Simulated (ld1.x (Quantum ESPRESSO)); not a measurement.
**Astatine: generating and testing a TM potential**

Task: generate the file, and judge it by its errors in other configurations, its logarithmic derivatives, its ghosts and its cutoff.

Method: ld1.x (Quantum ESPRESSO) 7.5, PBEsol, scalar-relativistic.

### 1 Settings

The settings as typed:

```
element                 : astatine (At, Z = 85)
type                    : norm-conserving Troullier–Martins (Kleinman–Bylander form)
frozen core             : [Xe] 4f14
valence charge          : 17
reference configuration : 5d10 6s1.5 6p5.5
partial waves           : 6s (bound): rc 1.65 bohr; 6p (bound): rc 2.40 bohr; 5d (bound): rc 1.35 bohr
local potential         : all-electron potential smoothed inside 1.80 bohr (lloc = -1)
core correction         : not asked for
```

### 2 Generation

Contents of At.in:

```
 &input
   title='At', zed=85., rel=1, dft='PBESOL', iswitch=3,
   config='[Xe] 4f14 5d10 6s1.5 6p5.5',
   nld=3, rlderiv=2.60, eminld=-5.0, emaxld=5.0, deld=0.02
 /
 &inputp
   pseudotype=2, tm=.true., lloc=-1, rcloc=1.80,
   nlcc=.false.,
   file_pseudopw='At.UPF', file_wfcaegen='ae.wfc', file_wfcncgen='nc.wfc', file_beta='beta', file_chi='chi'
 /
3
6S  1  0   1.50   0.00  1.65  1.65  0.0
6P  2  1   5.50   0.00  2.40  2.40  0.0
5D  3  2  10.00   0.00  1.35  1.35  0.0
 &test
   configts(1)='5d10 6s1.5 6p5.5'
 /
```

Run with:

```sh
ld1.x < At.in > At.out
```

What the program wrote to At.out (without the banner and most projector matrices):

```text
     Program LD1 v.7.5
     --------------------------- All-electron run ----------------------------

     At
     scalar relativistic calculation

     atomic number is 85.00
     dft =PBESOL   lsd =0 sic =0 latt =0  beta=0.20 tr2=1.0E-14
     Exchange-correlation= PBESOL
                           (   1   4  10   8   0   0   0)
     mesh =1285 r(mesh) = 100.21809 a.u. xmin = -7.00 dx = 0.01250
     1 Ry =  13.60569312 eV, c = 137.03599908

     n l     nl                  e(Ry)          e(Ha)          e(eV)
     1 0     1S 1( 2.00)     -7049.5071     -3524.7535    -95913.4301
     2 0     2S 1( 2.00)     -1278.0646      -639.0323    -17388.9546
     2 1     2P 1( 6.00)     -1086.7462      -543.3731    -14785.9350
     3 0     3S 1( 2.00)      -311.8662      -155.9331     -4243.1557
     3 1     3P 1( 6.00)      -257.6124      -128.8062     -3504.9950
     4 0     4S 1( 2.00)       -73.4732       -36.7366      -999.6538
     4 1     4P 1( 6.00)       -55.7111       -27.8556      -757.9888
     3 2     3D 1(10.00)      -204.8883      -102.4441     -2787.6472
     5 0     5S 1( 2.00)       -13.7717        -6.8859      -187.3739
     5 1     5P 1( 6.00)        -8.6447        -4.3224      -117.6175
     4 2     4D 1(10.00)       -35.9668       -17.9834      -489.3533
     4 3     4F 1(14.00)       -14.3611        -7.1805      -195.3923
     5 2     5D 1(10.00)        -2.9678        -1.4839       -40.3788
     6 0     6S 1( 1.50)        -1.4637        -0.7319       -19.9152
     6 1     6P 1( 5.50)        -0.5150        -0.2575        -7.0075

     final scf error:  9.7E-16 reached in  26 iterations

     Etot =  -45723.514775 Ry,  -22861.757388 Ha, -622100.110535 eV

     Ekin =   52269.029223 Ry,   26134.514611 Ha,  711156.371443 eV
     Encl = -114613.042117 Ry,  -57306.521058 Ha,-1559389.878932 eV
     Eh   =   17430.866950 Ry,    8715.433475 Ha,  237159.026592 eV
     Exc  =    -810.368832 Ry,    -405.184416 Ha,  -11025.629638 eV

     normalization and overlap integrals

     s(1S/1S) =  1.000000  <r> =   0.0153  <r2> =    0.0003  r(max) =   0.0093
     s(2S/2S) =  1.000000  <r> =   0.0643  <r2> =    0.0049  r(max) =   0.0541
     s(2P/2P) =  1.000000  <r> =   0.0588  <r2> =    0.0042  r(max) =   0.0454
     s(3S/3S) =  1.000000  <r> =   0.1659  <r2> =    0.0315  r(max) =   0.1526
     s(3P/3P) =  1.000000  <r> =   0.1685  <r2> =    0.0330  r(max) =   0.1545
     s(4S/4S) =  1.000000  <r> =   0.3633  <r2> =    0.1489  r(max) =   0.3438
     s(4P/4P) =  1.000000  <r> =   0.3886  <r2> =    0.1714  r(max) =   0.3614
     s(3D/3D) =  1.000000  <r> =   0.1528  <r2> =    0.0273  r(max) =   0.1249
     s(5S/5S) =  1.000000  <r> =   0.7882  <r2> =    0.6952  r(max) =   0.7370
     s(5P/5P) =  1.000000  <r> =   0.8947  <r2> =    0.9006  r(max) =   0.8145
     s(4D/4D) =  1.000000  <r> =   0.4065  <r2> =    0.1905  r(max) =   0.3706
     s(4F/4F) =  1.000000  <r> =   0.4178  <r2> =    0.2072  r(max) =   0.3270
     s(5D/5D) =  1.000000  <r> =   1.1213  <r2> =    1.4438  r(max) =   0.9703
     s(6S/6S) =  1.000000  <r> =   1.9427  <r2> =    4.2535  r(max) =   1.7029
     s(6P/6P) =  1.000000  <r> =   2.6002  <r2> =    7.7601  r(max) =   2.1594

     ------------------------ End of All-electron run ------------------------

     --------------------- Generating NC pseudopotential ---------------------

      Generating local potential from pseudized AE potential:
      Matching radius rcloc =   1.8000

      Local pseudo, rcloc= 1.790 Estimated cut-off energy=     7.85 Ry

      Wfc   6S  rcut= 1.661  Using Troullier-Martins method

      Wfc   6P  rcut= 2.417  Using Troullier-Martins method

      Wfc   5D  rcut= 1.360  Using Troullier-Martins method

     ------------------- End of pseudopotential generation -------------------

     [... the all-electron block is printed once more ...]


     Computing logarithmic derivative in   2.58860
     Message from routine run_pseudo:
     Warning: convergence not achieved
     Computing logarithmic derivative in   2.58860
     Computing the partial wave expansion
     R is outside the sphere for l=    0 j= 0.00
     R is outside the sphere for l=    1 j= 0.00
     R is outside the sphere for l=    2 j= 0.00

     ---------------------- Testing the pseudopotential ----------------------

     At
     scalar relativistic calculation

     atomic number is 85.00   valence charge is 17.00
     dft =PBESOL   lsd =0 sic =0 latt =0  beta=0.20 tr2=1.0E-14
     mesh =1285 r(mesh) = 100.21809 xmin = -7.00 dx = 0.01250

     n l     nl             e AE (Ry)        e PS (Ry)    De AE-PS (Ry)
     3 2     5D   1(10.00)       -2.96779       -2.96782        0.00003
     1 0     6S   1( 1.50)       -1.46374       -1.46375        0.00001
     2 1     6P   1( 5.50)       -0.51504       -0.51504        0.00000

     eps = 3.6E-13  iter =201

     Etot =  -45723.514775 Ry,  -22861.757388 Ha, -622100.110535 eV
     Etotps =  -189.891187 Ry,     -94.945593 Ha,   -2583.601214 eV

     Ekin =      96.853209 Ry,      48.426605 Ha,    1317.755041 eV
     Encl =    -404.246848 Ry,    -202.123424 Ha,   -5500.058557 eV
     Ehrt =     161.013817 Ry,      80.506909 Ha,    2190.704586 eV
     Ecxc =     -18.917147 Ry,      -9.458574 Ha,    -257.380903 eV
     Epseu=     -24.594218 Ry,     -12.297109 Ha,    -334.621381 eV

     ---------------------- End of pseudopotential test ----------------------
```

Wall time 3.4 s (1 thread, shared host). (Generation and the later configuration tests together.)

Partial waves on a coarse radial grid (AE all-electron, PS pseudo):

```csv
r (bohr),6p AE,6p PS,5d AE,5d PS
0.120,-0.1528,0.0029,0.3362,0.0094
0.240,0.1495,0.0118,-0.4118,0.0700
0.360,0.1703,0.0268,-0.5031,0.2105
0.480,-0.0779,0.0483,-0.0446,0.4230
0.600,-0.2797,0.0769,0.4689,0.6658
0.720,-0.3391,0.1129,0.8340,0.8817
0.840,-0.2779,0.1570,1.0251,1.0237
0.960,-0.1464,0.2092,1.0804,1.0743
1.080,0.0127,0.2691,1.0471,1.0450
1.200,0.1711,0.3354,0.9643,0.9641
1.320,0.3135,0.4058,0.8588,0.8588
1.440,0.4329,0.4765,0.7476,0.7476
1.560,0.5280,0.5434,0.6405,0.6405
1.680,0.5995,0.6019,0.5424,0.5424
1.800,0.6501,0.6484,0.4554,0.4554
1.920,0.6827,0.6810,0.3799,0.3799
2.040,0.7002,0.6994,0.3153,0.3153
2.160,0.7055,0.7053,0.2606,0.2606
2.280,0.7008,0.7008,0.2148,0.2148
2.400,0.6885,0.6885,0.1766,0.1766
2.520,0.6703,0.6703,0.1449,0.1449
2.640,0.6477,0.6477,0.1186,0.1186
2.760,0.6220,0.6220,0.0971,0.0971
2.880,0.5942,0.5942,0.0793,0.0793
3.000,0.5651,0.5651,0.0647,0.0647
3.120,0.5353,0.5353,0.0528,0.0528
```

[end of part 1 of 2]
